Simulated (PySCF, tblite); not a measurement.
**C₆H₁₅GeN: geometry, infrared bands and NMR shifts**

What infrared bands and NMR shifts should C₆H₁₅GeN (`C=[C]([GeH3])CCCNC`) show?

Computed with tblite 0.8.0 and PySCF 2.14.0, with density-fitted response routines of our own, on a single molecule in the gas phase. Atoms count from 0, in the outputs and in this text.

### 1 The molecule as given

23 atoms, charge 0, multiplicity 1; geometry from: force field or distance geometry start.

Bonds of the start (Å): C0–C1 1.34, C1–Ge2 1.91, C1–C3 1.50, C3–C4 1.51, C4–C5 1.52, C5–N6 1.43, N6–C7 1.43, C0–H8 1.06, C0–H9 1.09, Ge2–H10 1.53, Ge2–H11 1.56, Ge2–H12 1.58, C3–H13 1.13, C3–H14 1.11, C4–H15 1.11, C4–H16 1.09, C5–H17 1.13, C5–H18 1.13, N6–H19 1.02, C7–H20 1.11, C7–H21 1.13, C7–H22 1.11.

### 2 Optimising the geometry with GFN2-xTB

What the job is given:

```
{"job": {"kind": "relax", "xc": "GFN2-xTB", "basis": "xTB"}, "charge": 0, "multiplicity": 1}
C     -2.795600    -1.619200    -0.159100
C     -2.027900    -0.614400     0.273600
Ge    -2.688100     1.176900     0.371900
C     -0.633000    -0.969200     0.689000
C      0.426800    -0.257500    -0.117600
C      1.825200    -0.647800     0.327500
N      2.795000     0.043900    -0.464900
C      2.885100     1.457200    -0.277600
H     -2.426300    -2.616700    -0.204200
H     -3.820600    -1.416600    -0.463200
H     -2.168700     1.965300     1.581100
H     -2.447900     1.959900    -0.955000
H     -4.259000     1.139300     0.543700
H     -0.474000    -2.062500     0.459000
H     -0.483200    -0.851100     1.779800
H      0.339200    -0.648400    -1.149800
H      0.327900     0.829500    -0.051000
H      1.960100    -1.754300     0.129000
H      1.940000    -0.457500     1.434400
H      2.945300    -0.305200    -1.413400
H      2.021600     1.932200     0.239000
H      2.939700     1.999300    -1.270600
H      3.813700     1.743800     0.254400
```

The run is started by

```sh
$ OMP_NUM_THREADS=1 python probes_run.py task.json out
```

The driver reads the jobs from task.json and runs them one after another.

What it wrote:

```text
step      E/eV     max force
  0    -687.55075    1.907
  1    -687.75332    1.008
  2    -687.84589    0.705
  3    -687.90534    0.590
  4    -687.95528    0.699
  5    -687.98248    0.431
  6    -688.00362    0.403
  7    -688.01978    0.399
  8    -688.03209    0.252
  9    -688.03938    0.173
 10    -688.04518    0.162
 11    -688.05031    0.161
 12    -688.05465    0.191
 13    -688.05825    0.152
 14    -688.06159    0.149
 15    -688.06514    0.179
 16    -688.06888    0.129
 17    -688.07222    0.117
 18    -688.07483    0.127
 19    -688.07697    0.121
 20    -688.07909    0.126
 21    -688.08120    0.122
 22    -688.08295    0.082
 23    -688.08433    0.084
 24    -688.08571    0.085
 25    -688.08740    0.114
 26    -688.08935    0.109
 27    -688.09112    0.097
 28    -688.09242    0.075
 29    -688.09350    0.069
 30    -688.09473    0.090
 31    -688.09615    0.094
 32    -688.09747    0.079
 33    -688.09857    0.070
 34    -688.09970    0.080
 35    -688.10103    0.087
 36    -688.10236    0.081
 37    -688.10334    0.062
 38    -688.10398    0.052
 39    -688.10448    0.047
 40    -688.10499    0.045
 41    -688.10549    0.055
 42    -688.10598    0.067
 43    -688.10658    0.075
 44    -688.10747    0.081
 45    -688.10879    0.081
 46    -688.11049    0.085
 47    -688.11247    0.107
 48    -688.11474    0.107
 49    -688.11753    0.132
 50    -688.12120    0.178
 51    -688.12481    0.235
 52    -688.12001    0.311
 53    -688.12968    0.138
 54    -688.13190    0.180
 55    -688.13605    0.148
 56    -688.14098    0.149
 57    -688.14395    0.151
 58    -688.14787    0.134
 59    -688.15055    0.105
 60    -688.15348    0.113
 61    -688.15609    0.141
 62    -688.15854    0.156
 63    -688.16152    0.122
 64    -688.16470    0.118
 65    -688.16729    0.115
 66    -688.16969    0.113
 67    -688.17187    0.116
 68    -688.17323    0.128
 69    -688.17561    0.112
 70    -688.17720    0.103
 71    -688.17929    0.096
 72    -688.18038    0.096
 73    -688.18177    0.069
 74    -688.18275    0.070
 75    -688.18378    0.077
 76    -688.18494    0.098
 77    -688.18642    0.082
 78    -688.18785    0.073
 79    -688.18897    0.067
 80    -688.18965    0.092
 81    -688.19047    0.065
 82    -688.19129    0.057
 83    -688.19202    0.057
 84    -688.19300    0.070
 85    -688.19392    0.058
 86    -688.19467    0.049
 87    -688.19522    0.043
 88    -688.19566    0.037
 89    -688.19596    0.029
 90    -688.19615    0.033
 91    -688.19629    0.026
 92    -688.19640    0.026
 93    -688.19648    0.017
 94    -688.19653    0.017
 95    -688.19657    0.014
 96    -688.19662    0.015
 97    -688.19667    0.016
 98    -688.19672    0.014
 99    -688.19677    0.016
100    -688.19683    0.016
101    -688.19689    0.022
102    -688.19696    0.022
103    -688.19702    0.014
104    -688.19707    0.016
105    -688.19713    0.017
106    -688.19720    0.023
107    -688.19728    0.024
108    -688.19737    0.022
109    -688.19747    0.021
110    -688.19755    0.019
111    -688.19763    0.020
112    -688.19771    0.021
113    -688.19779    0.018
114    -688.19785    0.022
115    -688.19792    0.024
116    -688.19799    0.023
117    -688.19808    0.018
118    -688.19815    0.018
119    -688.19821    0.013
120    -688.19825    0.020
121    -688.19829    0.019
122    -688.19834    0.016
123    -688.19837    0.012
124    -688.19840    0.012
125    -688.19842    0.011
126    -688.19845    0.010
```

The steps of the relaxation: (not every step is listed)

```tsv
step	energy from step 0 (eV)	largest force (eV/Å)
0	0.0000	1.9072
1	-0.2026	1.0084
2	-0.2951	0.7054
3	-0.3546	0.5902
4	-0.4045	0.6988
5	-0.4317	0.4305
6	-0.4529	0.4031
7	-0.4690	0.3987
8	-0.4813	0.2519
19	-0.5262	0.1209
30	-0.5440	0.0903
41	-0.5547	0.0552
52	-0.5693	0.3109
63	-0.6108	0.1223
74	-0.6320	0.0700
85	-0.6432	0.0585
96	-0.6459	0.0150
107	-0.6465	0.0242
118	-0.6474	0.0177
121	-0.6475	0.0190
122	-0.6476	0.0164
123	-0.6476	0.0124
124	-0.6476	0.0119
125	-0.6477	0.0112
126	-0.6477	0.0097
```

Distances of close pairs at the start and the end, largest changes first:

```tsv
bond	before (Å)	after (Å)	change (Å)
Ge2–H12	1.581	1.494	-0.086
Ge2–H11	1.559	1.499	-0.061
C1–Ge2	1.912	1.959	+0.047
C7–H21	1.133	1.089	-0.043
Ge2–H10	1.534	1.497	-0.037
C5–H17	1.132	1.095	-0.037
C3–H13	1.128	1.093	-0.035
C5–H18	1.129	1.094	-0.035
```

The next job starts from the end point, and lists it.

### 3 Infrared spectrum with GFN2-xTB

What the job is given:

```
{"job": {"kind": "ir", "xc": "GFN2-xTB", "basis": "xTB"}, "charge": 0, "multiplicity": 1}
C     -2.888009    -1.696426    -0.073362
C     -2.043495    -0.751309     0.313100
Ge    -2.621200     1.119119     0.389189
C     -0.628457    -1.055623     0.701722
C      0.363933    -0.266301    -0.149077
C      1.817802    -0.596437     0.217667
N      2.833280     0.090049    -0.553702
C      2.938099     1.513169    -0.305120
H     -2.604626    -2.737382    -0.133732
H     -3.906219    -1.465038    -0.345951
H     -2.074327     1.804636     1.602400
H     -2.164675     1.914555    -0.796035
H     -4.112648     1.203943     0.422631
H     -0.431522    -2.126596     0.604060
H     -0.484249    -0.781074     1.751864
H      0.196372    -0.495025    -1.205805
H      0.181359     0.803322    -0.001321
H      1.982219    -1.670562     0.081516
H      1.991476    -0.360038     1.271686
H      2.685898    -0.078047    -1.544646
H      2.054437     2.096453    -0.600405
H      3.799527     1.895589    -0.851080
H      3.110273     1.666007     0.760354
```

What it wrote:

```text
mode    cm-1     km/mol
  1      31.3      0.57
  2      48.5      0.89
  3      89.4      0.14
  4      98.2      0.25
  5     118.1      0.43
  6     138.3      0.23
  7     187.2      1.46
  8     230.9      1.01
  9     296.5      2.84
 10     313.0      6.06
 11     340.8      1.45
 12     409.3     22.40
 13     464.6      8.44
 14     519.7     85.03
 15     566.9      4.45
 16     574.2     84.96
 17     708.5      9.58
 18     770.2     29.89
 19     780.2    464.15
 20     799.9     60.60
 21     851.8    106.61
 22     873.6     78.00
 23     878.0     40.17
 24     903.7     32.33
 25     953.9      1.59
 26     986.3      6.17
 27    1027.8      9.46
 28    1042.8     19.06
 29    1080.6      0.35
 30    1088.1      4.54
 31    1123.0     14.93
 32    1174.9     19.56
 33    1188.3      5.74
 34    1223.2      0.08
 35    1246.5      3.68
 36    1266.1      2.61
 37    1285.3      0.13
 38    1324.4      4.57
 39    1350.2      8.34
 40    1407.0     14.69
 41    1414.2      0.12
 42    1420.8     11.17
 43    1474.9      0.94
 44    1477.9      2.14
 45    1480.6      0.24
 46    1493.0      6.68
 47    1500.9      1.37
 48    1676.5      2.73
 49    1969.3    164.19
 50    2047.3    462.97
 51    2073.2    468.82
 52    2868.6     76.58
 53    2925.1      6.51
 54    2932.7     19.32
 55    2942.6     81.91
 56    2951.8      1.57
 57    2959.7     71.82
 58    2962.3    112.91
 59    3006.7     37.93
 60    3014.6     44.60
 61    3058.3     41.96
 62    3083.6     50.78
 63    3357.9     16.07
```

Which atoms move in the most intense modes:

```tsv
cm⁻¹	km/mol	atoms
520	85.0	H10 36 %, H12 29 %, H11 10 %
574	85.0	C1 38 %, H11 19 %, H12 14 %
780	464.1	H12 34 %, H10 34 %, H11 26 %
852	106.6	H10 44 %, H12 35 %, H11 19 %
1969	164.2	H11 43 %, H10 33 %, H12 23 %
2047	463.0	H11 52 %, H10 41 %
2073	468.8	H12 71 %, H10 24 %
2962	112.9	H13 42 %, H18 26 %, H15 15 %
```

### 4 Nuclear shieldings: PBE0/pcSseg-1

Same as in step 3 but for these lines:

```diff
@@ -1,2 +1,2 @@
-{"job": {"kind": "ir", "xc": "GFN2-xTB", "basis": "xTB"}, "charge": 0, "multiplicity": 1}
+{"job": {"kind": "nmr", "xc": "PBE0", "basis": "pcSseg-1"}, "charge": 0, "multiplicity": 1}
 C     -2.888009    -1.696426    -0.073362
```

Method: GIAO PBE0/pcSseg-1 NMR shielding, non-relativistic, gas phase.

What it wrote:

```text
coarse grid: 80696 points
cycle   1  E = -2368.4135873887  dE =  3.099e-02  |g| = 9.253e-01  |ddm| = 4.245e+00
cycle   2  E = -2368.3943495614  dE =  1.924e-02  |g| = 9.282e-01  |ddm| = 1.114e+00
cycle   3  E = -2368.4964774044  dE = -1.021e-01  |g| = 8.762e-02  |ddm| = 6.647e-01
cycle   4  E = -2368.4976498944  dE = -1.172e-03  |g| = 2.872e-02  |ddm| = 8.795e-02
cycle   5  E = -2368.4978167302  dE = -1.668e-04  |g| = 8.960e-03  |ddm| = 2.726e-02
cycle   6  E = -2368.4978340973  dE = -1.737e-05  |g| = 2.822e-03  |ddm| = 9.805e-03
cycle   7  E = -2368.4978360090  dE = -1.912e-06  |g| = 7.920e-04  |ddm| = 3.016e-03
final grid: 171864 points
cycle   8  E = -2368.4978562019  dE =  8.752e-08  |g| = 1.262e-03  |ddm| = 3.482e-03
cycle   9  E = -2368.4978554193  dE =  7.826e-07  |g| = 2.170e-03  |ddm| = 2.957e-03
cycle  10  E = -2368.4978565855  dE = -1.166e-06  |g| = 1.554e-04  |ddm| = 1.900e-03
cycle  11  E = -2368.4978565911  dE = -5.581e-09  |g| = 1.869e-05  |ddm| = 1.392e-04
cycle  12  E = -2368.4978565912  dE = -6.548e-11  |g| = 5.273e-06  |ddm| = 2.167e-05
converged SCF energy = -2368.4978565912

GIAO shielding tensors (ppm)
atom      isotropic    diamagn.    paramagn.     s11        s22        s33       span
  0 C       54.527     250.074    -195.547    -57.191     78.395    142.377    199.568
  1 C       31.004     263.358    -232.354    -80.411     16.478    156.945    237.357
  2 Ge    1567.306    2755.724   -1188.418   1453.623   1559.555   1688.740    235.117
  3 C      143.132     248.478    -105.346    127.126    136.489    165.782     38.656
  4 C      152.162     254.582    -102.421    124.907    164.296    167.282     42.375
  5 C      130.193     246.389    -116.196    104.496    124.453    161.630     57.134
  6 N      222.275     320.190     -97.915    184.663    206.591    275.570     90.907
  7 C      149.152     245.879     -96.726    129.480    133.868    184.109     54.629
  8 H       25.617      31.165      -5.548     22.062     24.655     30.133      8.071
  9 H       26.133      29.707      -3.574     22.827     23.637     31.934      9.107
 10 H       27.967      29.508      -1.541     21.309     23.885     38.706     17.397
 11 H       27.700      29.855      -2.155     20.965     23.874     38.261     17.295
 12 H       28.080      29.616      -1.537     21.437     22.863     39.939     18.502
 13 H       29.568      34.381      -4.813     25.238     29.880     33.586      8.348
 14 H       29.542      32.916      -3.374     26.141     29.331     33.154      7.013
 15 H       31.087      35.805      -4.718     27.182     31.698     34.380      7.198
 16 H       29.460      35.982      -6.523     22.883     30.842     34.654     11.771
 17 H       28.535      31.392      -2.857     22.308     30.079     33.219     10.910
 18 H       29.331      32.319      -2.989     24.617     30.560     32.814      8.197
 19 H       31.980      33.934      -1.954     23.723     31.781     40.436     16.712
 20 H       28.766      31.374      -2.607     23.431     28.615     34.252     10.821
 21 H       28.823      26.979       1.843     24.205     26.623     35.639     11.434
 22 H       29.603      29.155       0.448     26.433     26.984     35.392      8.959
```

Run time: 53 s. Hardware: 1 thread of Arm Neoverse V2, shared host; peak memory 1.1 GiB.

Shifts follow as δ = σ(reference) − σ, with reference shieldings (ppm) from runs at the same level and on the same kind of geometry: 1H TMS 31.72, 13C TMS 186.9, 15N NH3 267.7, 73Ge GeMe4 1331. The references are single molecules in the gas phase, so shifts against H2O, NH3, PH3, H3PO4 or CFCl3 are not on the usual liquid scales and can be off by tens of ppm. Atoms listed in one row are averaged.

```tsv
atoms	environment	σ (ppm)	δ (ppm)
C1	fully substituted alkene carbon	31.0	155.9
C0	terminal =CH2 carbon	54.5	132.4
C5	sp3 CH2 bonded to N	130.2	56.7
C3	allylic sp3 CH2	143.1	43.8
C7	methyl carbon bonded to N	149.2	37.8
C4	sp3 CH2	152.2	34.8
H8	hydrogen on a terminal =CH2 carbon	25.62	6.10
H9	hydrogen on a terminal =CH2 carbon	26.13	5.58
H10, H11, H12	hydrogen on a germanium bonded to C	27.92	3.80
H17, H18	hydrogen on an sp3 CH2 bonded to N	28.93	2.78
H20, H21, H22	hydrogen on a methyl carbon bonded to N	29.06	2.65
H13, H14	hydrogen on an allylic sp3 CH2	29.56	2.16
H15, H16	hydrogen on an sp3 CH2	30.27	1.44
H19	hydrogen on an amine nitrogen	31.98	-0.26
Ge2	germanium bonded to C, 3 H	1567	-236
N6	amine nitrogen	222.3	45.5
```

Charges from the same density, by scheme (e):

```tsv
atoms	Mulliken	IAO	Hirshfeld	ESP fit
C0	-0.07	-0.31	-0.11	-0.51
C1	-0.60	-0.20	-0.07	0.12
Ge2	0.33	0.46	0.29	0.17
C3	-0.11	-0.25	-0.07	-0.40
C4	-0.31	-0.26	-0.08	0.24
C5	-0.02	-0.14	-0.03	-0.03
N6	-0.50	-0.41	-0.17	-0.67
C7	-0.12	-0.31	-0.07	-0.16
```

Mayer bond orders: C0–C1 1.98, C1–Ge2 0.83, C1–C3 1.02, C3–C4 1.02, C4–C5 1.02, C5–N6 1.02, N6–C7 0.99.

### 5 Summary of results

| quantity | value |
| --- | --- |
| strongest single infrared mode (GFN2-xTB) | 2073 cm⁻¹, 469 km/mol |
| zero-point energy (GFN2-xTB) | 119.9 kcal/mol |
| 13C shifts against TMS (PBE0/pcSseg-1) | 155.9, 132.4, 56.7, 43.8, 37.8, 34.8 ppm |
| 1H shifts against TMS (PBE0/pcSseg-1, means over atoms taken as alike) | 6.10, 5.58, 3.80, 2.78, 2.65, 2.16, 1.44, -0.26 ppm |
| 73Ge shifts against GeMe4 (PBE0/pcSseg-1) | -236 ppm |
| 15N shifts against NH3 (PBE0/pcSseg-1) | 45.5 ppm |

**Reading.** Relaxing lowered the energy by 0.648 eV in 126 steps; the close pair that moved most is Ge2–H12, from 1.581 to 1.494 Å. All 63 modes are real, so the xTB geometry is a minimum. The strongest single mode, at 2073 cm⁻¹, moves mainly H12. Unscaled tight-binding wavenumbers are off by several per cent, some by more. Its intensities can rank the bands wrongly. The most deshielded carbon is C1 (fully substituted alkene carbon), at 155.9 ppm: the olefinic region. Spin-orbit coupling is left out, which matters for shieldings and couplings at and beside the heavy atoms.
